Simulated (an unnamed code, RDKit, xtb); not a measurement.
# C3H6BNO3: ranking a sample of isomers, part 2 of 2

Which of a sample of isomers of C3H6BNO3 is the most stable in the gas at 298.15 K, and what are its properties? The sample is small against all isomers, and the most stable one of this formula need not be in it.

xtb, the unnamed code and PySCF; isolated molecules.

**7. Harmonic analysis of the finalists**

The lowest few in one piece go on as finalists (c649b drops out). In this search the thermal terms come from GFN2-xTB at its own nearest minimum. The first, c686b:

start.xyz reads:

```xyz
14
c686b
C      0.751799    -0.242550     0.694670
C      0.369765     0.369391    -0.435813
C     -1.817911    -0.704837    -0.719721
B      1.244835     1.446411    -1.196009
N      0.748536     2.024466    -2.379771
O     -0.850771     0.145514    -1.104115
O     -1.829946    -1.420334     0.241836
O      2.459614     1.751721    -0.635788
H      0.153936    -0.983441     1.220518
H      1.729227     0.036294     1.094864
H     -2.641812    -0.639610    -1.463839
H      1.229422     2.718950    -2.937462
H     -0.157868     1.755433    -2.742024
H      2.969725     2.409678    -1.120690
```

Started as:

```sh
$ xtb start.xyz --gfn 2 --ohess tight
```

The log of the run, cut to the lines that bear on the results:

```text
* xtb version 6.7.1
[...]
          :  # basis functions                  38          :
[...]
          :  # electrons                        44          :
[...]
          :  Hamiltonian                  GFN2-xTB          :
[...]
          :  net charge                          0          :
          :  unpaired electrons                  0          :
[...]
   *** convergence criteria satisfied after 12 iterations ***
[...]
   *** GEOMETRY OPTIMIZATION CONVERGED AFTER 9 ITERATIONS ***
[...]
   *** convergence criteria satisfied after 3 iterations ***
[...]
         ::                     SUMMARY                     ::
         :::::::::::::::::::::::::::::::::::::::::::::::::::::
         :: total energy             -25.869259225325 Eh    ::
         :: gradient norm              0.000129809540 Eh/a0 ::
         :: HOMO-LUMO gap              4.056187683439 eV    ::
         ::.................................................::
         :: SCC energy               -26.137223895854 Eh    ::
         :: -> isotropic ES            0.094654642602 Eh    ::
         :: -> anisotropic ES          0.004091418557 Eh    ::
         :: -> anisotropic XC          0.002828790200 Eh    ::
         :: -> dispersion             -0.008429838093 Eh    ::
         :: repulsion energy           0.267964670528 Eh    ::
         :: add. restraining           0.000000000000 Eh    ::
         :: total charge              -0.000000000000 e     ::
         :::::::::::::::::::::::::::::::::::::::::::::::::::::
[...]
        22        2.0000           -0.4006230             -10.9015 (HOMO)
        23                         -0.2515609              -6.8453 (LUMO)
[...]
molecular dipole:
                 x           y           z       tot (Debye)
 q only:        0.754       1.215      -1.050
   full:        0.670       1.410      -1.380       5.296
molecular quadrupole (traceless):
[...]
          | TOTAL ENERGY              -25.869259225330 Eh   |
          | TOTAL ENTHALPY            -25.760334635310 Eh   |
          | TOTAL FREE ENERGY         -25.804268285296 Eh   |
          | GRADIENT NORM               0.000129854919 Eh/α |
[...]
```

**8. Thermal terms of the finalists**

As xtb prints them, at 298.15 K, with its own treatment of low modes:

| label | SMILES | spin | lowest mode (cm⁻¹) | zero-point (kcal/mol) | G − E (kcal/mol) |
| --- | --- | --- | --- | --- | --- |
| c686b | C=C(OC=O)B(N)O | singlet | 14i | 62.1 | 40.8 |
| c747b | NBO/C=C\OC=O | singlet | 49 | 61.5 | 40.3 |

c686b keeps an imaginary mode, a small one that points to a nearly free motion; the harmonic terms are rough for it.

**9. Energies at the top level**

Single points at CCSD(T)/def2-SVP + MP2/def2-TZVPP - MP2/def2-SVP on the refined geometries decide the order.

c686b, CCSD(T)/def2-SVP:

input.yaml reads:

```yaml
basis:
  gaussian: {orbitals: def2-SVP}
crystal:
  periodic: [false, false, false]
  atoms:
    - symbol: C
      position_ang: [0.751799, -0.242550, 0.694670]
    - symbol: C
      position_ang: [0.369765, 0.369391, -0.435813]
    - symbol: C
      position_ang: [-1.817911, -0.704837, -0.719721]
    - symbol: B
      position_ang: [1.244835, 1.446411, -1.196009]
    - symbol: N
      position_ang: [0.748536, 2.024466, -2.379771]
    - symbol: O
      position_ang: [-0.850771, 0.145514, -1.104115]
    - symbol: O
      position_ang: [-1.829946, -1.420334, 0.241836]
    - symbol: O
      position_ang: [2.459614, 1.751721, -0.635788]
    - symbol: H
      position_ang: [0.153936, -0.983441, 1.220518]
    - symbol: H
      position_ang: [1.729227, 0.036294, 1.094864]
    - symbol: H
      position_ang: [-2.641812, -0.639610, -1.463839]
    - symbol: H
      position_ang: [1.229422, 2.718950, -2.937462]
    - symbol: H
      position_ang: [-0.157868, 1.755433, -2.742024]
    - symbol: H
      position_ang: [2.969725, 2.409678, -1.120690]
correlation: {method: ccsd_t, frozen_orbitals: {"N": 1, H: 0, O: 1, C: 1, B: 1}}
```

Started as:

```sh
$ dft run input.yaml --threads 4 --pin off --max-ram 7830MiB --events-out events.jsonl --progress --plain --runs-dir runs
```

The log of the run, cut to the lines that bear on the results:

```text
Warning: RAYON_NUM_THREADS=4 ignored (pool sized by the plan → 4); use --threads N
Functional definition: HF
  name "HF"
[...]
1419 factors; integrals over basis functions are off by at most 1.2e-3 eV
[...]
mean field -11444.81067713 eV, -420.5890348132 hartree, gradient 1.1e-6 eV, S^2 0.000000; 0 other end points of the search recorded, 0 dependent functions left out; unrestricted orbitals would lower it
8 core orbitals not correlated: weight in the atoms' cores, before any rotation towards them, 1.000 or more for the frozen orbitals, at most 0.000 for the correlated occupied ones
reference -11444.81067713 eV, -420.5890348132 hartree; 22, 22 occupied and 112, 112 virtual orbitals, 1419 factors
second order -32.19536321 eV of doubles, -0.00000000 eV of singles
cycle   1  -32.36337191 eV  change   -1.7e-1 eV  update   1.4e-1
[...]
cycle   9  -33.44043880 eV  change   -2.4e-5 eV  update   3.6e-5
perturbative correction -1.08368838 eV, -0.0398248134 hartree
Total energy: -11479.33480431 eV, -421.8577730856 hartree
```

Run time: 34 s. Hardware: 4 threads of Arm Neoverse V1, shared host; peak memory 1.3 GiB.

**10. c686b at MP2/def2-TZVPP**

input.yaml reads:

```yaml
crystal:
  periodic: [false, false, false]
  atoms:
    - {symbol: C, position_ang: [0.751799, -0.242550, 0.694670]}
    - {symbol: C, position_ang: [0.369765, 0.369391, -0.435813]}
    - {symbol: C, position_ang: [-1.817911, -0.704837, -0.719721]}
    - {symbol: B, position_ang: [1.244835, 1.446411, -1.196009]}
    - {symbol: "N", position_ang: [0.748536, 2.024466, -2.379771]}
    - {symbol: O, position_ang: [-0.850771, 0.145514, -1.104115]}
    - {symbol: O, position_ang: [-1.829946, -1.420334, 0.241836]}
    - {symbol: O, position_ang: [2.459614, 1.751721, -0.635788]}
    - {symbol: H, position_ang: [0.153936, -0.983441, 1.220518]}
    - {symbol: H, position_ang: [1.729227, 0.036294, 1.094864]}
    - {symbol: H, position_ang: [-2.641812, -0.639610, -1.463839]}
    - {symbol: H, position_ang: [1.229422, 2.718950, -2.937462]}
    - {symbol: H, position_ang: [-0.157868, 1.755433, -2.742024]}
    - {symbol: H, position_ang: [2.969725, 2.409678, -1.120690]}
basis:
  gaussian: {orbitals: def2-TZVPP}
correlation: {method: mp2, frozen_orbitals: {"N": 1, H: 0, O: 1, C: 1, B: 1}}
```

Started as:

```sh
$ dft run input.yaml --threads 4 --pin off --max-ram 7830MiB --events-out events.jsonl --progress --plain --runs-dir runs
```

The log of the run:

```text
Warning: RAYON_NUM_THREADS=4 ignored (pool sized by the plan → 4); use --threads N
[... 2 set-up lines as earlier in the session ...]
  exchange = exact_x
  correlation = 0
2054 factors; integrals over basis functions are off by at most 8.5e-4 eV
mean field evaluation 1: about -11450.5234 eV, gradient 6.0e1 eV
mean field evaluation 2: about -11450.9272 eV, gradient 6.0e1 eV
mean field evaluation 4: about -11458.1769 eV, gradient 6.7e0 eV
mean field evaluation 8: about -11458.3163 eV, gradient 5.9e-1 eV
mean field evaluation 16: about -11458.3185 eV, gradient 2.7e-6 eV
mean field -11458.31852220 eV, -421.0854389635 hartree, gradient 2.7e-6 eV, S^2 0.000000; 0 other end points of the search recorded, 0 dependent functions left out
8 core orbitals not correlated: weight in the atoms' cores, before any rotation towards them, 1.000 or more for the frozen orbitals, at most 0.000 for the correlated occupied ones
reference -11458.31852220 eV, -421.0854389635 hartree; 22, 22 occupied and 302, 302 virtual orbitals, 2054 factors
second order -40.21984058 eV of doubles, -0.00000000 eV of singles
Total energy: -11498.53836278 eV, -422.5634908428 hartree
```

It took 11 s on 4 threads of Arm Neoverse V1, shared host; peak memory 1.1 GiB.

**11. c747b at CCSD(T)/def2-SVP**

input.yaml reads:

```yaml
crystal:
  periodic: [false, false, false]
  atoms:
    - {symbol: C, position_ang: [-0.765032, 0.148457, 0.253390]}
    - {symbol: C, position_ang: [0.525312, 0.442762, 0.033456]}
    - {symbol: C, position_ang: [0.649238, 2.392777, -1.347464]}
    - {symbol: B, position_ang: [-2.031055, 0.689446, -1.778217]}
    - {symbol: N, position_ang: [-3.268244, 1.150574, -2.231539]}
    - {symbol: O, position_ang: [-1.879216, 0.485731, -0.416406]}
    - {symbol: O, position_ang: [1.102218, 1.171890, -0.998526]}
    - {symbol: O, position_ang: [-0.297058, 2.961448, -0.884432]}
    - {symbol: H, position_ang: [-3.465246, 1.313401, -3.209483]}
    - {symbol: H, position_ang: [-4.014557, 1.417608, -1.599293]}
    - {symbol: H, position_ang: [-1.150627, 0.413883, -2.554579]}
    - {symbol: H, position_ang: [-0.973194, -0.451801, 1.145812]}
    - {symbol: H, position_ang: [1.280184, 0.039165, 0.710027]}
    - {symbol: H, position_ang: [1.307038, 2.785496, -2.150672]}
basis:
  gaussian:
    orbitals: def2-SVP
correlation:
  method: ccsd_t
  frozen_orbitals: {"N": 1, H: 0, O: 1, C: 1, B: 1}
```

Started as:

```sh
$ dft run input.yaml --threads 4 --pin off --max-ram 7830MiB --events-out events.jsonl --progress --plain --runs-dir runs
```

The log of the run, cut to the lines that bear on the results:

```text
Warning: RAYON_NUM_THREADS=4 ignored (pool sized by the plan → 4); use --threads N
[... 2 set-up lines as earlier in the session ...]
[...]
1422 factors; integrals over basis functions are off by at most 1.2e-3 eV
[...]
mean field -11443.87098847 eV, -420.5545018919 hartree, gradient 1.3e-6 eV, S^2 0.000000; 0 other end points of the search recorded, 0 dependent functions left out
8 core orbitals not correlated: weight in the atoms' cores, before any rotation towards them, 1.000 or more for the frozen orbitals, at most 0.000 for the correlated occupied ones
reference -11443.87098847 eV, -420.5545018919 hartree; 22, 22 occupied and 112, 112 virtual orbitals, 1422 factors
second order -32.16954838 eV of doubles, -0.00000000 eV of singles
cycle   1  -32.33489973 eV  change   -1.7e-1 eV  update   1.5e-1
[...]
cycle   9  -33.45346885 eV  change   -8.1e-6 eV  update   4.8e-5
perturbative correction -1.09556575 eV, -0.0402612988 hartree
Total energy: -11478.42002308 eV, -421.8241554956 hartree
```

It took 34 s on 4 threads of Arm Neoverse V1, shared host; peak memory 1.3 GiB.

For c686b the log finds that unrestricted Hartree-Fock orbitals lie lower, a sign to watch the closed-shell reference there.

**12. The ranking**

Energies in kcal/mol from c686b; G adds the thermal terms to the CCSD(T)/def2-SVP + MP2/def2-TZVPP - MP2/def2-SVP energy. The columns left of the relaxed level are at the tight-binding geometries.

| label | SMILES | spin | GFN2-xTB | HF/STO-3G | r2SCAN-D4/def2-SVP | B3LYP/def2-SVP | HF/def2-SVP | MP2/def2-SVP | CCSD(T)/def2-SVP + MP2/def2-TZVPP - MP2/def2-SVP | G | share at equilibrium | T1 |
| --- | --- | --- | --- | --- | --- | --- | --- | --- | --- | --- | --- | --- |
| c686b | C=C(OC=O)B(N)O | singlet | 0.0 | 0.0 | 0.0 | 0.0 | 0.0 | 0.0 | 0.0 | 0.0 | 100.0 % | 0.015 |
| c747b | NBO/C=C\OC=O | singlet | -2.4 | 9.9 | 19.6 | 19.4 | 21.7 | 22.3 | 23.1 | 22.6 | < 0.1 % | 0.016 |

Lowest found: c686b, `C=C(OC=O)B(N)O`, a singlet. Bond lengths: C1–C2 1.341 Å, C2–B4 1.582 Å, B4–N5 1.408 Å, C2–O6 1.409 Å, C3–O6 1.344 Å, C3–O7 1.199 Å, B4–O8 1.372 Å, C1–H9 1.088 Å, C1–H10 1.092 Å, C3–H11 1.112 Å, N5–H12 1.012 Å, N5–H13 1.013 Å, O8–H14 0.963 Å. Some angles: C1–C2–B4 123.9°, C1–C2–O6 125.0°, B4–C2–O6 111.1°, C2–B4–N5 119.2°, C2–B4–O8 116.4°, N5–B4–O8 124.3°, C2–O6–C3 126.0°, O6–C3–O7 127.9°, C2–C1–H9 124.2°, C2–C1–H10 116.6°.

```xyz
14

C     0.7518   -0.2425    0.6947
C     0.3698    0.3694   -0.4358
C    -1.8179   -0.7048   -0.7197
B     1.2448    1.4464   -1.1960
N     0.7485    2.0245   -2.3798
O    -0.8508    0.1455   -1.1041
O    -1.8299   -1.4203    0.2418
O     2.4596    1.7517   -0.6358
H     0.1539   -0.9834    1.2205
H     1.7292    0.0363    1.0949
H    -2.6418   -0.6396   -1.4638
H     1.2294    2.7189   -2.9375
H    -0.1579    1.7554   -2.7420
H     2.9697    2.4097   -1.1207
```

**13. What came out**

This closing draws on all 2 parts.

```
                                 quantity                                                                    value
                   lowest structure found                                                  C=C(OC=O)B(N)O, singlet
                            next finalist                         NBO/C=C\OC=O, singlet, 22.6 kcal/mol higher in G
share at equilibrium, among the finalists                                                                  100.0 %
                                   funnel  12 starts, 11 minima at GFN2-xTB, 8 screening runs, 3 relaxed, 2 ranked
```

In words: The lowest structure found is `C=C(OC=O)B(N)O`. The margin of 22.6 kcal/mol over the next finalist is beyond the usual error of the last level; it says nothing of structures that weren't ranked. HF/STO-3G, r2SCAN-D4/def2-SVP, B3LYP/def2-SVP, HF/def2-SVP and MP2/def2-SVP already put its bonding pattern lowest among the structures in one piece; GFN2-xTB favours the singlet NBO/C=C\OC=O (c747c, not a finalist). 2 minima inside the window were never screened. The search is not exhaustive (a finite list of starts, one conformer a finalist), so a lower isomer can't be ruled out. Only 4 drawn patterns were tried, so whole families of isomers are missing, and the result ranks this sample alone.
